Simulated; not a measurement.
**C2H10N2Si: molecular dynamics**

The plan is to follow the molecule's vibrations and see whether its bonds hold. The start is relaxed first. Runs: 150 steps of 0.5 fs under a Nosé-Hoover thermostat at 1500 K; 150 steps of 0.25 fs under a Nosé-Hoover thermostat at 300 K. SMILES of the start: CN(C)[SiH2]N.

All numbers below are computed with an electronic-structure code (RKS PBE/cc-pVDZ).

**1. The system as given**

Bond lengths: Si1–N2 1.820 Å, N2–H3 1.060 Å, N2–H4 1.060 Å, Si1–H5 1.460 Å, Si1–N6 1.819 Å, N6–C7 1.470 Å, C7–H8 1.110 Å, C7–H9 1.110 Å, C7–H10 1.110 Å, N6–C11 1.470 Å, C11–H12 1.110 Å, C11–H13 1.110 Å, C11–H14 1.110 Å, Si1–H15 1.459 Å. Angles (14 of 24 angles, heavy atoms first): N2–Si1–N6 109.5°, Si1–N6–C7 120.0°, Si1–N6–C11 120.0°, C7–N6–C11 120.0°, Si1–N2–H3 120.0°, Si1–N2–H4 120.0°, N2–Si1–H5 109.5°, N2–Si1–H15 109.5°, H5–Si1–N6 109.5°, N6–Si1–H15 109.5°, N6–C7–H8 109.5°, N6–C7–H9 109.5°, N6–C7–H10 109.5°, N6–C11–H12 109.5°.

Structure file:

```xyz
15

Si    0.0000    0.0000    0.0000
N     0.0000    0.0000    1.8200
H    -0.8770   -0.2713    2.3500
H     0.8770    0.2713    2.3500
H     1.3768    0.0000   -0.4862
N    -0.8572    1.4851   -0.6061
C    -2.2719    1.4087   -0.9981
H    -2.8245    0.7784   -0.2704
H    -2.7088    2.4290   -1.0098
H    -2.3521    0.9607   -2.0106
C    -0.1354    2.7620   -0.7039
H    -0.2436    3.1711   -1.7300
H    -0.5567    3.4827    0.0276
H     0.9399    2.5975   -0.4831
H    -0.6877   -1.1914   -0.4862
```

**2. Preparing the start**

Input file input.yaml:

```yaml
crystal:
  periodic: [false, false, false]
  atoms:
    - { symbol: Si, position_ang: [0.0, 0.0, 0.0] }
    - { symbol: "N", position_ang: [0.0, 0.0, 1.82] }
    - { symbol: H, position_ang: [-0.877, -0.2713, 2.35] }
    - { symbol: H, position_ang: [0.877, 0.2713, 2.35] }
    - { symbol: H, position_ang: [1.3768, 0.0, -0.4862] }
    - { symbol: "N", position_ang: [-0.8572, 1.4851, -0.6061] }
    - { symbol: C, position_ang: [-2.2719, 1.4087, -0.9981] }
    - { symbol: H, position_ang: [-2.8245, 0.7784, -0.2704] }
    - { symbol: H, position_ang: [-2.7088, 2.429, -1.0098] }
    - { symbol: H, position_ang: [-2.3521, 0.9607, -2.0106] }
    - { symbol: C, position_ang: [-0.1354, 2.762, -0.7039] }
    - { symbol: H, position_ang: [-0.2436, 3.1711, -1.73] }
    - { symbol: H, position_ang: [-0.5567, 3.4827, 0.0276] }
    - { symbol: H, position_ang: [0.9399, 2.5975, -0.4831] }
    - { symbol: H, position_ang: [-0.6877, -1.1914, -0.4862] }
basis:
  gaussian: { orbitals: cc-pVDZ }
hamiltonian:
  xc: pbe
relax:
  f_tol: 0.02
  max_steps: 40
```

Launch:

```bash
$ dft run input.yaml --threads 4 --pin off --max-ram 5120MiB --backend cpu --events-out ev --progress --plain --runs-dir out
```

Standard output, shortened:

```text
Warning: RAYON_NUM_THREADS=4 ignored (pool sized by the plan → 4); use --threads N
[...]
Functional definition: PBE
[...]
1574 factors; their error is unknown
[...]
mean field -13083.90666171 eV, -480.8247012275 hartree, gradient 1.9e-5 eV, S^2 0.000000; 0 other end points of the search recorded, 0 dependent functions left out
[...]
reference -13083.90670127 eV, -480.8247026811 hartree; 25, 25 occupied and 99, 99 virtual orbitals, 1574 factors
relax step   1: F+E_penalty+E_count = -13083.90666171 eV  Δ(F+E_penalty+E_count) = +0.000e0 eV  max|allowed force component| = 1.969e0 eV/Å  Δτ_max = 0.0000 Å  (30 SCF iters, accepted)
[...]
relax step   4: F+E_penalty+E_count = -13084.41693247 eV  Δ(F+E_penalty+E_count) = -6.738e-2 eV  max|allowed force component| = 2.974e-1 eV/Å  Δτ_max = 0.2000 Å  (29 SCF iters, accepted)
[...]
relax step   7: F+E_penalty+E_count = -13084.46689802 eV  Δ(F+E_penalty+E_count) = +5.357e-3 eV  max|allowed force component| = 2.282e-1 eV/Å  Δτ_max = 0.1400 Å  (28 SCF iters, rejected (line search))
[...]
relax step  10: F+E_penalty+E_count = -13084.48026332 eV  Δ(F+E_penalty+E_count) = -3.015e-3 eV  max|allowed force component| = 7.591e-2 eV/Å  Δτ_max = 0.0300 Å  (31 SCF iters, accepted)
[...]
relax step  12: F+E_penalty+E_count = -13084.48122593 eV  Δ(F+E_penalty+E_count) = -2.625e-4 eV  max|allowed force component| = 2.220e-2 eV/Å  Δτ_max = 0.0325 Å  (31 SCF iters, accepted)
[...]
reference -13084.48135652 eV, -480.8458208721 hartree; 25, 25 occupied and 99, 99 virtual orbitals, 1574 factors
Total energy: -13084.48135652 eV, -480.8458208721 hartree
Atom 0 at    -0.008880     0.009624     0.109635 Å, force    -0.002842    -0.004207     0.004006 eV/Å
Atom 1 at     0.022274    -0.128344     1.873902 Å, force     0.005370     0.012272     0.005007 eV/Å
Atom 2 at    -0.892110    -0.223713     2.333199 Å, force     0.006560     0.000549    -0.005118 eV/Å
Atom 3 at     0.549857     0.601301     2.369676 Å, force    -0.009053    -0.010819    -0.004664 eV/Å
Atom 4 at     1.442042     0.061841    -0.294514 Å, force    -0.002786    -0.000044     0.001425 eV/Å
Atom 5 at    -0.769413     1.360254    -0.740809 Å, force    -0.004091     0.013990    -0.003725 eV/Å
Atom 6 at    -2.207639     1.423914    -0.938201 Å, force     0.007222    -0.006026     0.002726 eV/Å
Atom 7 at    -2.649514     0.408277    -0.884237 Å, force    -0.002905     0.000090    -0.000242 eV/Å
Atom 8 at    -2.729922     2.064718    -0.183456 Å, force    -0.000363     0.000016    -0.001613 eV/Å
Atom 9 at    -2.450947     1.844322    -1.942576 Å, force     0.002636    -0.001224     0.004280 eV/Å
Atom 10 at    -0.108697     2.648687    -0.862310 Å, force     0.001312    -0.001065    -0.002458 eV/Å
Atom 11 at    -0.304599     3.100835    -1.863218 Å, force    -0.000082    -0.002736     0.002962 eV/Å
Atom 12 at    -0.447346     3.393726    -0.098499 Å, force     0.000223    -0.000858    -0.001989 eV/Å
Atom 13 at     0.989099     2.531247    -0.757395 Å, force    -0.001209     0.000230     0.001072 eV/Å
Atom 14 at    -0.755403    -1.212889    -0.357995 Å, force     0.000008    -0.000170    -0.001669 eV/Å
Dipole moment:    -0.180073     0.304009     0.175641 e Å
```

It took 18 s on 4 threads of Intel Xeon Platinum 8488C (Sapphire Rapids), shared host; peak memory 0.2 GiB.

Step by step:

```
step  energy from step 1 (eV)  largest force component (eV/Å)
   1                   0.0000                          1.9690
   2                  -0.3417                          0.8984
   3                  -0.4429                          0.3030
   4                  -0.5103                          0.2974
   5                  -0.5478                          0.0877
   6                  -0.5656                          0.1502
  7x                  -0.5602                          0.2282
   8                  -0.5696                          0.0609
   9                  -0.5706                          0.2163
  10                  -0.5736                          0.0759
  11                  -0.5743                          0.0109
  12                  -0.5746                          0.0222
  13                  -0.5747                          0.0140
```

Step 1 is the start. 1 step was tried and not accepted (7; marked x where the table lists them).

After: Bond lengths: Si1–N2 1.770 Å, N2–H3 1.028 Å, N2–H4 1.028 Å, Si1–H5 1.507 Å, Si1–N6 1.768 Å, N6–C7 1.453 Å, C7–H8 1.109 Å, C7–H9 1.119 Å, C7–H10 1.116 Å, N6–C11 1.453 Å, C11–H12 1.116 Å, C11–H13 1.119 Å, C11–H14 1.109 Å, Si1–H15 1.507 Å. Angles (14 of 24 angles, heavy atoms first): N2–Si1–N6 123.1°, Si1–N6–C7 121.6°, Si1–N6–C11 121.5°, C7–N6–C11 113.6°, Si1–N2–H3 115.9°, Si1–N2–H4 115.8°, N2–Si1–H5 104.7°, N2–Si1–H15 104.8°, H5–Si1–N6 105.0°, N6–Si1–H15 104.9°, N6–C7–H8 110.3°, N6–C7–H9 113.3°, N6–C7–H10 110.8°, N6–C11–H12 110.8°.

**3. Run 1**

150 steps of 0.5 fs under a Nosé-Hoover thermostat at 1500 K, from the relaxed start. H is given a mass of 2.014 u.

Input file input.yaml:

```yaml
crystal:
  periodic: [false, false, false]
  atoms:
    - { symbol: Si, position_ang: [-0.00888, 0.009624, 0.109635] }
    - { symbol: "N", position_ang: [0.022274, -0.128344, 1.873902] }
    - { symbol: H, position_ang: [-0.89211, -0.223713, 2.333199] }
    - { symbol: H, position_ang: [0.549857, 0.601301, 2.369676] }
    - { symbol: H, position_ang: [1.442042, 0.061841, -0.294514] }
    - { symbol: "N", position_ang: [-0.769413, 1.360254, -0.740809] }
    - { symbol: C, position_ang: [-2.207639, 1.423914, -0.938201] }
    - { symbol: H, position_ang: [-2.649514, 0.408277, -0.884237] }
    - { symbol: H, position_ang: [-2.729922, 2.064718, -0.183456] }
    - { symbol: H, position_ang: [-2.450947, 1.844322, -1.942576] }
    - { symbol: C, position_ang: [-0.108697, 2.648687, -0.86231] }
    - { symbol: H, position_ang: [-0.304599, 3.100835, -1.863218] }
    - { symbol: H, position_ang: [-0.447346, 3.393726, -0.098499] }
    - { symbol: H, position_ang: [0.989099, 2.531247, -0.757395] }
    - { symbol: H, position_ang: [-0.755403, -1.212889, -0.357995] }
basis:
  gaussian: { orbitals: cc-pVDZ }
hamiltonian:
  xc: pbe
md:
  timestep: 0.5
  n_steps: 150
  ensemble: nvt_nose_hoover
  temperature: 1500.0
  initial_velocities: maxwell_boltzmann
  seed: 27325
  nose_hoover: { tau: 300.0, chain_length: 3 }
  masses: [{ species: H, mass: 2.014 }]
```

Launch:

```bash
$ dft run input.yaml --threads 4 --pin off --max-ram 5120MiB --backend cpu --events-out ev --progress --plain --runs-dir out
```

Standard output, shortened:

```text
Warning: RAYON_NUM_THREADS=4 ignored (pool sized by the plan → 4); use --threads N
[...]
[... 1 set-up line as earlier in the session ...]
[...]
1574 factors; their error is unknown
[...]
mean field -13084.48131288 eV, -480.8458192682 hartree, gradient 8.4e-6 eV, S^2 0.000000; 0 other end points of the search recorded, 0 dependent functions left out
[...]
reference -13084.48135225 eV, -480.8458207151 hartree; 25, 25 occupied and 99, 99 virtual orbitals, 1574 factors
md step     0: t =     0.00 fs  T =  1500.0 K  F+E_penalty+E_count = -13084.48131288 eV  E_kin = 2.520570 eV  conserved = -13081.96074290 eV  (30 SCF iters)
[...]
md step    18: t =     9.00 fs  T =   663.4 K  F+E_penalty+E_count = -13083.07268382 eV  E_kin = 1.114712 eV  conserved = -13081.95823512 eV  (32 SCF iters)
[...]
md step    36: t =    18.00 fs  T =   907.0 K  F+E_penalty+E_count = -13083.48034975 eV  E_kin = 1.524105 eV  conserved = -13081.95794186 eV  (31 SCF iters)
[...]
md step    54: t =    27.00 fs  T =   968.7 K  F+E_penalty+E_count = -13083.58260123 eV  E_kin = 1.627775 eV  conserved = -13081.95943121 eV  (32 SCF iters)
[...]
md step    72: t =    36.00 fs  T =   593.4 K  F+E_penalty+E_count = -13082.94578995 eV  E_kin = 0.997186 eV  conserved = -13081.95668948 eV  (32 SCF iters)
md step    73: t =    36.50 fs  T =   562.3 K  F+E_penalty+E_count = -13082.89291179 eV  E_kin = 0.944806 eV  conserved = -13081.95635968 eV  (32 SCF iters)
```

**4. The output, continued: dynamics from the start**

Output, continued, shortened:

```text
md step    74: t =    37.00 fs  T =   544.2 K  F+E_penalty+E_count = -13082.86227672 eV  E_kin = 0.914539 eV  conserved = -13081.95615682 eV  (32 SCF iters)
[...]
md step    93: t =    46.50 fs  T =   914.2 K  F+E_penalty+E_count = -13083.47935986 eV  E_kin = 1.536286 eV  conserved = -13081.95688571 eV  (31 SCF iters)
[...]
md step   112: t =    56.00 fs  T =   617.4 K  F+E_penalty+E_count = -13082.97427632 eV  E_kin = 1.037420 eV  conserved = -13081.95690530 eV  (32 SCF iters)
[...]
md step   131: t =    65.50 fs  T =   959.2 K  F+E_penalty+E_count = -13083.54279686 eV  E_kin = 1.611781 eV  conserved = -13081.95928142 eV  (31 SCF iters)
[...]
md step   149: t =    74.50 fs  T =   881.8 K  F+E_penalty+E_count = -13083.40358605 eV  E_kin = 1.481682 eV  conserved = -13081.95876021 eV  (31 SCF iters)
[...]
Atom 5 at    -0.737853     1.575084    -0.502081 Å, force     0.027962    -0.379062     1.486345 eV/Å
Atom 6 at    -2.159815     1.490798    -0.473943 Å, force    -1.593205    -0.668006     1.397348 eV/Å
Atom 7 at    -2.492571     0.416518    -0.525792 Å, force    -0.178121     0.281795    -0.629906 eV/Å
Atom 8 at    -2.528140     1.727233     0.559185 Å, force    -0.122152     0.285015    -0.069348 eV/Å
Atom 9 at    -2.777444     2.162285    -1.141165 Å, force     0.832329    -0.506537    -0.090220 eV/Å
Atom 10 at    -0.133940     2.472214    -1.394522 Å, force     0.641740    -1.958687    -2.932639 eV/Å
Atom 11 at    -0.336473     2.075240    -2.495489 Å, force     0.807651     0.624292     0.978168 eV/Å
Atom 12 at    -0.345671     3.520977    -1.517865 Å, force    -0.882763     1.268879     0.913811 eV/Å
Atom 13 at     0.911083     2.376323    -1.118560 Å, force     1.185921     0.345129    -0.627141 eV/Å
Atom 14 at     0.084391    -0.987180    -0.855060 Å, force     0.411305     0.242238     0.691282 eV/Å
Dipole moment:    -0.057450    -0.146971     0.262655 e Å
```

It took 3.1 min on 4 threads of Intel Xeon Platinum 8488C (Sapphire Rapids), shared host; peak memory 0.2 GiB.

**5. The trajectory**

The trajectory, every 6 steps (energies from step 0):

```
time (fs)  T (K)  potential energy change (meV/atom)  conserved energy change (meV/atom)
      0.0   1500                                 0.0                                0.00
      3.0   1135                                41.2                                0.22
      6.0    765                                82.6                                0.27
      9.0    663                                93.9                                0.17
     12.0    557                               106.0                                0.32
     15.0    867                                71.1                                0.09
     18.0    907                                66.7                                0.19
     21.0    830                                75.5                                0.25
     24.0    947                                62.4                                0.19
     27.0    969                                59.9                                0.09
     30.0    745                                85.2                                0.31
     33.0    832                                75.4                                0.07
     36.0    593                               102.4                                0.27
     39.0    621                                99.3                                0.27
     42.0    921                                65.7                                0.11
     45.0    920                                66.0                                0.21
     48.0    985                                58.7                                0.09
     51.0    820                                77.6                                0.20
     54.0    583                               104.3                                0.28
     57.0    683                                93.2                                0.23
     60.0    883                                70.8                                0.12
     63.0    866                                73.0                                0.26
     66.0    961                                62.4                                0.09
     69.0    767                                84.5                                0.24
     72.0    727                                89.2                                0.26
     75.0    898                                70.1                                0.13
```

time (fs), T (K) and a bar:
```
      0.0       1500 ##############################
      3.5       1049 ###############
      6.5        741 #####
     10.0        616 #
     13.0        617 #
     16.5        952 ############
     19.5        841 ########
     23.0        897 ##########
     26.0       1006 ##############
     29.5        756 #####
     32.5        837 ########
     36.0        593 
     39.0        621 #
     42.5        948 ############
     45.5        907 ##########
     49.0        992 #############
     52.0        709 ####
     55.5        595 
     58.5        801 #######
     62.0        873 #########
     65.0        945 ############
     68.5        807 #######
     71.5        705 ####
     75.0        898 ##########
```

**6. Snapshots as a file**

Positions (Å) and forces (eV/Å):

```xyz
15
time_fs=10.5 T=591 dE=1.5316
Si    0.120    0.044    0.141   -2.600   -1.362    0.001
N    -0.108   -0.249    1.875    1.386   -0.303   -1.189
H    -0.985   -0.326    2.373   -0.571    0.102   -0.071
H     0.465    0.481    2.231    0.702    1.076    1.776
H     1.573    0.246   -0.237   -0.208   -0.245    0.256
N    -0.736    1.304   -0.703   -2.159    2.991   -1.272
C    -2.296    1.472   -0.846    1.001   -0.482   -1.422
H    -2.863    0.489   -0.942    0.920    0.448   -0.093
H    -2.951    2.046   -0.130    1.109    0.058    0.465
H    -2.416    2.058   -1.830   -0.012   -0.785    0.820
C    -0.101    2.620   -1.040   -0.725   -0.753    1.998
H    -0.293    3.188   -1.937   -0.005   -0.744   -1.974
H    -0.482    3.407   -0.409   -0.802    0.792    1.510
H     0.927    2.653   -0.713    1.220   -0.361   -0.397
H    -0.870   -1.039   -0.290    0.743   -0.434   -0.407
15
time_fs=21.5 T=840 dE=1.1156
Si    0.157    0.043    0.169   -2.724    1.212   -0.936
N    -0.127   -0.322    1.876    0.386    0.585    0.746
H    -1.101   -0.371    2.211   -0.061   -0.260   -0.474
H     0.303    0.319    2.561    0.270   -0.027   -0.147
H     1.622    0.323   -0.062   -0.185   -0.143   -0.020
N    -0.825    1.416   -0.734    2.418   -2.104    1.147
C    -2.269    1.499   -0.801    0.824    0.676    0.164
H    -2.773    0.550   -1.027   -0.028   -0.484    0.379
H    -2.676    2.024    0.107   -0.348   -0.270   -0.250
H    -2.463    2.131   -1.677   -0.488    0.412   -0.335
C    -0.141    2.631   -1.092    0.110    0.987   -1.294
H    -0.209    2.735   -2.351   -0.095    0.563    2.822
H    -0.669    3.502   -0.449    1.293   -0.762   -1.658
H     1.023    2.606   -0.909   -1.865   -0.025    0.055
H    -0.630   -1.094   -0.428    0.492   -0.360   -0.197
15
time_fs=32.0 T=826 dE=1.1405
Si    0.095    0.076    0.165    0.880    0.103    0.026
N    -0.116   -0.345    1.914   -1.053    0.012   -0.497
H    -1.150   -0.510    1.873    0.495   -0.131    1.133
H     0.175    0.099    2.836   -0.486   -0.122   -1.666
H     1.585    0.337    0.086   -0.141    0.296   -0.314
N    -0.772    1.412   -0.700   -0.013    0.097    0.305
C    -2.204    1.552   -0.770   -0.604   -1.299    1.781
H    -2.618    0.542   -0.928   -0.602   -0.210   -0.041
H    -2.537    1.901    0.247   -0.594    0.090   -0.401
H    -2.636    2.229   -1.525    0.441    0.131   -0.359
C    -0.196    2.643   -1.179    1.974   -1.059    0.752
H    -0.228    2.556   -2.228   -0.326    0.520   -2.360
H    -0.544    3.636   -0.875   -0.520    0.179    0.671
H     0.873    2.543   -0.992    0.855    0.543    0.311
H    -0.151   -1.267   -0.622   -0.306    0.851    0.658
15
time_fs=43.0 T=962 dE=0.9165
Si    0.061    0.115    0.168    2.352    0.383    1.017
N    -0.179   -0.392    1.856   -1.458   -0.261    0.938
H    -1.142   -0.798    1.990    0.816    0.117   -0.038
H     0.024    0.076    2.786   -0.025    0.014   -1.569
H     1.513    0.509    0.105    0.167    0.310    0.088
N    -0.715    1.425   -0.647   -1.822    1.799   -0.633
C    -2.191    1.512   -0.641   -0.846   -0.074   -0.664
H    -2.680    0.501   -0.830    0.362    0.626   -0.211
H    -2.680    1.841    0.312    0.472    0.154    0.131
H    -2.579    2.276   -1.417    0.513   -1.102    0.606
C    -0.107    2.611   -1.314   -1.028   -0.787    0.068
H    -0.320    2.645   -2.412    0.684   -0.671   -0.092
H    -0.540    3.587   -1.073   -0.628    0.384    1.064
H     0.917    2.696   -1.000    1.271   -0.126   -0.315
H     0.182   -1.148   -0.570   -0.830   -0.766   -0.391
15
time_fs=53.5 T=599 dE=1.5361
Si    0.109    0.157    0.196    0.350   -0.647   -1.528
N    -0.321   -0.464    1.783    1.095    1.641   -0.272
H    -0.994   -1.112    2.162   -0.478   -0.264   -0.194
H    -0.060    0.273    2.445   -0.304   -0.214    0.662
H     1.504    0.796    0.158   -0.161   -0.447    0.391
N    -0.759    1.523   -0.619    2.126   -2.697    1.254
C    -2.210    1.455   -0.514    0.626    1.569   -1.851
H    -2.692    0.520   -0.848    0.213   -0.563    0.323
H    -2.640    1.848    0.420   -0.097   -0.042    0.365
H    -2.461    2.133   -1.342   -1.094    0.534   -0.104
C    -0.034    2.570   -1.404   -2.283    1.277   -0.441
H    -0.187    2.509   -2.651    0.253    0.100    2.828
H    -0.668    3.437   -0.926    1.432   -0.065   -1.686
H     1.093    2.788   -1.211   -1.593   -0.903    0.152
H     0.100   -1.195   -0.599   -0.085    0.722    0.101
15
time_fs=64.5 T=923 dE=0.9995
Si    0.175    0.181    0.181   -0.320   -0.729    0.514
N    -0.433   -0.449    1.715    0.778    1.540   -1.512
H    -0.799   -1.299    2.089   -0.334   -0.753    0.043
H    -0.314    0.303    2.359   -0.171    0.424    1.537
H     1.484    0.905    0.394    0.297   -0.444   -0.156
N    -0.703    1.492   -0.533   -1.774    2.454   -1.399
C    -2.202    1.500   -0.511    0.747   -1.182    1.622
H    -2.550    0.453   -0.685   -0.224    0.108    0.007
H    -2.556    1.778    0.534    0.045   -0.109   -0.720
H    -2.732    2.133   -1.225    0.294    0.474   -0.535
C    -0.121    2.538   -1.428    0.829    0.174    3.406
H    -0.089    2.314   -2.438   -0.940   -0.798   -3.085
H    -0.456    3.613   -1.279   -0.125   -0.835    0.163
H     0.973    2.532   -1.274    0.398    0.248    0.625
H    -0.032   -1.025   -0.655    0.500   -0.569   -0.510
15
time_fs=75.0 T=898 dE=1.0517
Si    0.227    0.181    0.169   -0.809    1.293   -0.213
N    -0.514   -0.340    1.649   -0.505   -1.784    0.151
H    -0.569   -1.363    1.820   -0.047    0.511   -0.305
H    -0.686    0.104    2.547    0.252    0.630   -0.075
H     1.585    0.780    0.532   -0.022   -0.186   -0.676
N    -0.738    1.575   -0.502    0.028   -0.379    1.486
C    -2.160    1.491   -0.474   -1.593   -0.668    1.397
H    -2.493    0.416   -0.526   -0.178    0.282   -0.630
H    -2.528    1.727    0.559   -0.122    0.285   -0.069
H    -2.777    2.162   -1.141    0.832   -0.506   -0.090
C    -0.134    2.472   -1.395    0.642   -1.959   -2.933
H    -0.337    2.075   -2.495    0.808    0.624    0.978
H    -0.346    3.521   -1.518   -0.883    1.269    0.914
H     0.911    2.376   -1.119    1.186    0.345   -0.627
H     0.084   -0.987   -0.855    0.411    0.242    0.691
```

On run 1: Against a set 1500 K the second half averages 813 K with a spread of 128 K; 79 meV/atom has gone into potential energy, and a thermostat that acts over some 300 fs has not made it up in 75 fs. The conserved energy strays from its start by at most 0.33 meV/atom, 0.4 % of the mean kinetic energy, which is good for a step of 0.5 fs. The bonds all hold.

(Part 1 of 2 ends here.)
